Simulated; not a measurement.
A first try at a comparison of dispersion corrections of CH₅AlBF, SMILES C[B](F)[AlH2], using the program, Python API.

`ch5albf_disp.py`:
```python
"""Size of D3 and D4 in CH5AlBF."""

import dft as az

GEOMETRY = """
C     0.27690    1.14390   -0.70450
B     0.54940   -0.30160   -0.27030
F     1.68560   -0.97350   -0.80490
Al   -0.61480   -1.26660    1.05750
H    -0.76320    1.21290   -1.22660
H     0.21980    1.86640    0.17300
H     1.02870    1.54530   -1.42470
H    -0.32010   -2.75720    1.50160
H    -1.97370   -0.51590    1.68180
"""

mol = az.Crystal.molecule()
for line in GEOMETRY.strip().splitlines():
    symbol, *xyz = line.split()
    mol = mol.atom(symbol, [float(v) for v in xyz])

job = mol.calculation().basis(gaussian="def2-SVP").spin("collinear", total=1)
for name in ["pbe", "revpbe"]:
    for correction in ("d3bj", "d4"):
        r = job.functional(name, dispersion=correction).run(threads=1, pin="off").report
        print(f"{name:8s} {correction:5s} total {r['free_energy_ev']:.5f} eV, of which dispersion {1000 * r['dispersion']['energy']['ev']:.2f} meV")
```

```console
$ python ch5albf_disp.py
Traceback (most recent call last):
  File "ch5albf_disp.py", line 25, in <module>
    r = job.functional(name, dispersion=correction).run(threads=1, pin="off").report
        ~~~~~~~~~~~~~~~~~~~~~~~~~~~~~~~~~~~~~~~~~~~~~~~^^^^^^^^^^^^^^^^^^^^^^
  ...
dft.GaussianBasisError: a molecule whose nuclei and cores have a total charge of 38 cannot have a net charge of 0 together with 1 unpaired electrons
$ echo $?
1
```
(Library frames cut from the traceback.)

What is wrong, and how is it mended?

The fault: the count of unpaired electrons doesn't fit the count of electrons. The correction:

```diff
--- before
+++ after
@@ -21,3 +21,3 @@
 
-job = mol.calculation().basis(gaussian="def2-SVP").spin("collinear", total=1)
+job = mol.calculation().basis(gaussian="def2-SVP")
 for name in ["pbe", "revpbe"]:
```

The mended script runs so:

`python ch5albf_disp.py` gives:
```text
pbe      d3bj  total -11094.13509 eV, of which dispersion -136.96 meV
pbe      d4    total -11094.13584 eV, of which dispersion -137.70 meV
revpbe   d3bj  total -11100.66264 eV, of which dispersion -339.33 meV
revpbe   d4    total -11100.74278 eV, of which dispersion -419.46 meV
```

Notes:
- Total energies depend on the basis set; only differences at equal settings carry meaning.
- The geometry is a force-field or estimated start, not a minimum of this method, and the basis set is short of its limit. D4 holds the three-body term, and d3bj doesn't.
- Timing: 12 s on 1 thread of Arm Neoverse N1, on a shared host, peak memory 0.17 GiB.
